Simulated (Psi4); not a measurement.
# SnO (SMILES [O]=[Sn]): CCSD(T)/def2-SVP (core potential, ints tolerance 1e-10, sweep point 5)

What is the vertical electron affinity of SnO at CCSD(T)/def2-SVP (core potential, ints tolerance 1e-10, sweep point 5)? 

The calculation is run with Psi4 1.11.

4 further runs of the same task are left out: 4 set aside as unsound or not needed.

**1. The system as given**

The species is SnO (2 atoms), meant as a singlet with charge 0. As SMILES, `[O]=[Sn]`. The coordinates come from a PBE0-D4/def2-TZVP relaxation.

Bond lengths: O1–Sn2 1.818 Å.

**2. The energy at CCSD(T)/def2-SVP (core potential, ints tolerance 1e-10, sweep point 5)**

File osn.inp:

```
memory 1600 mb

molecule geom {
  0 1
  O      0.000000     0.000000    -0.007080
  Sn     0.000000     0.000000     1.810660
  symmetry c1
}

set basis def2-SVP
set puream true
set scf_type direct
set num_frozen_docc 5
set ints_tolerance 1e-10
set maxiter 60

energy('ccsd(t)')
print_variables()
```

Started as:

```sh
$ psi4 osn.inp osn.out -n 1
```

osn.out, cut to the lines that bear on the results:

```text
[...]
    !!!  WARNING: ECP capability is in beta. Please check occupations closely.  !!!
[...]
  Running in c1 symmetry.
[...]
  Nuclear repulsion =   51.236804536358335
[...]
  Multiplicity = 1
[...]
  Nalpha       = 15
  Nbeta        = 15
[...]
    Number of basis functions: 40
[...]
   @DF-RHF iter   1:  -287.79757068015141   -1.95189e+00   1.91557e-02 ADIIS/DIIS
[...]
   @RHF iter  19:  -288.10356794212151   -1.02318e-12   3.13191e-09 DIIS
[...]
    Orbital Energies [Eh]
    ---------------------
    Doubly Occupied:
       1A    -20.491413     2A     -5.882466     3A     -4.073163
       4A     -4.073163     5A     -4.062642     6A     -1.356847
       7A     -1.342065     8A     -1.342065     9A     -1.331392
      10A     -1.331392    11A     -1.125707    12A     -0.551785
      13A     -0.398658    14A     -0.398658    15A     -0.379897
[...]
  @RHF Final Energy:  -288.10356794212151
   => Energetics <=
    Nuclear Repulsion Energy =             51.2368045363583349
    One-Electron Energy =                -582.3981262710974534
    Two-Electron Energy =                 243.0577537926176035
    Total Energy =                       -288.1035679421214581
[...]
 Multipole Moments:
 ------------------------------------------------------------------------------------
     Multipole            Electronic (a.u.)      Nuclear  (a.u.)        Total (a.u.)
 ------------------------------------------------------------------------------------
 L = 1.  Multiply by 2.5417464519 to convert [e a0] to [Debye]
 Dipole X            :         -0.0000000            0.0000000           -0.0000000
 Dipole Y            :         -0.0000000            0.0000000           -0.0000000
 Dipole Z            :         17.2937658          -15.3512859            1.9424799
 Magnitude           :                                                    1.9424799
[...]
      * MP2 total energy                      = -288.411613282868984
[...]
      * CCSD total energy                     = -288.404644399098856
[...]
      * CCSD(T) total energy                  = -288.422581071146567
[...]
```

Run time: 7.5 s. Hardware: 1 thread of Intel Xeon at 2.70GHz, shared host; peak memory 0.2 GiB.

**3. The doublet anion at the same level**

File calc.in:

```
memory 1600 MB

molecule geom {
  -1 2
  O      0.000000     0.000000    -0.007080
  Sn     0.000000     0.000000     1.810660
  symmetry c1
}

set basis def2-SVP
set reference uhf
set puream true
set scf_type direct
set num_frozen_docc 5
set ints_tolerance 1e-10
set maxiter 100

energy_value = energy('ccsd(t)')
print_variables()
```

Started as:

```sh
$ psi4 -i calc.in -o calc.out -n 1
```

calc.out, cut to the lines that bear on the results:

```text
[...]
    !!!  WARNING: ECP capability is in beta. Please check occupations closely.  !!!
[...]
  Running in c1 symmetry.
[...]
  Nuclear repulsion =   51.236804536358335
[...]
  Multiplicity = 2
[...]
  Nalpha       = 16
  Nbeta        = 15
[...]
    Number of basis functions: 40
[...]
   @DF-UHF iter   1:  -287.77830644809308   -1.93262e+00   1.97786e-02 DIIS/ADIIS
[...]
   @UHF iter  32:  -288.09504943853841    5.88898e-11   9.86556e-09 DIIS
[...]
   @S^2 Observed:                7.637143630E-01
[...]
    Orbital Energies [Eh]
    ---------------------
    Alpha Occupied:
       1A    -20.245660     2A     -5.613817     3A     -3.805908
       4A     -3.802721     5A     -3.796102     6A     -1.096555
       7A     -1.071105     8A     -1.070873     9A     -1.067199
      10A     -1.061679    11A     -0.896743    12A     -0.328629
      13A     -0.228904    14A     -0.163682    15A     -0.155566
      16A     -0.005659
    Alpha Virtual:
      17A      0.234973    18A      0.334279    19A      0.476997
      20A      0.564927    21A      0.581916    22A      0.698085
      23A      0.706917    24A      0.709649    25A      0.793596
[...]
  @UHF Final Energy:  -288.09504943853841
   => Energetics <=
    Nuclear Repulsion Energy =             51.2368045363583349
    One-Electron Energy =                -590.0737165770957517
    Two-Electron Energy =                 250.7418626021989780
    Total Energy =                       -288.0950494385384104
  UHF NO Occupations:
  HONO-2 :   14  A 1.9981240
  HONO-1 :   15  A 1.9955775
[...]
 Multipole Moments:
 ------------------------------------------------------------------------------------
     Multipole            Electronic (a.u.)      Nuclear  (a.u.)        Total (a.u.)
 ------------------------------------------------------------------------------------
 L = 1.  Multiply by 2.5417464519 to convert [e a0] to [Debye]
 Dipole X            :          0.0000000            0.0000000            0.0000000
 Dipole Y            :          0.0000000            0.0000000            0.0000000
 Dipole Z            :         16.8726563          -15.3512859            1.5213704
 Magnitude           :                                                    1.5213704
[...]
      * MP2 total energy                      = -288.390388406300019
[...]
      * CCSD total energy                     = -288.391385572423246
[...]
      * CCSD(T) total energy                     = -288.405628601521130
[...]
```

It took 9.9 s on 1 thread of Intel Xeon at 2.70GHz, shared host; peak memory 0.2 GiB.

**4. Outcome**

At CCSD(T)/def2-SVP (core potential, ints tolerance 1e-10, sweep point 5), 5 core orbitals frozen:

| quantity | value |
| --- | --- |
| singlet SnO: total energy | -288.42258 Eh |
| singlet SnO: HOMO energy (Hartree–Fock orbitals) | -10.34 eV |
| singlet SnO: LUMO energy (Hartree–Fock orbitals) | 0.62 eV |
| singlet SnO: HOMO–LUMO gap (Hartree–Fock orbitals) | 10.95 eV |
| singlet SnO: correlation energy (5 core orbitals frozen) | -319.0 mEh |
| singlet SnO: (T) correction | -17.94 mEh |
| singlet SnO: T1 diagnostic | 0.034 |
| doublet anion: total energy | -288.40563 Eh |
| doublet anion: HOMO energy (Hartree–Fock orbitals) (highest over α and β) | -0.15 eV |
| doublet anion: LUMO energy (Hartree–Fock orbitals) (lowest over α and β) | 6.39 eV |
| doublet anion: correlation energy (5 core orbitals frozen) | -310.6 mEh |
| doublet anion: (T) correction | -14.24 mEh |
| doublet anion: ⟨S²⟩ of the reference determinant | 0.764 |
| doublet anion: T1 diagnostic | 0.042 |
| vertical electron affinity (to the doublet anion) | -0.461 eV |

What this shows: The anion lies 0.46 eV (10.6 kcal/mol) above the neutral: the electron isn't bound at this level, and such a value depends on the basis. Without diffuse functions anions come out too high. The T1 diagnostic (singlet SnO) of 0.034 is above the customary mark for such species, so a single reference may not serve. The triples (singlet SnO) make up 5.6 % of the correlation energy. The triples (doublet anion) make up 4.6 % of the correlation energy.
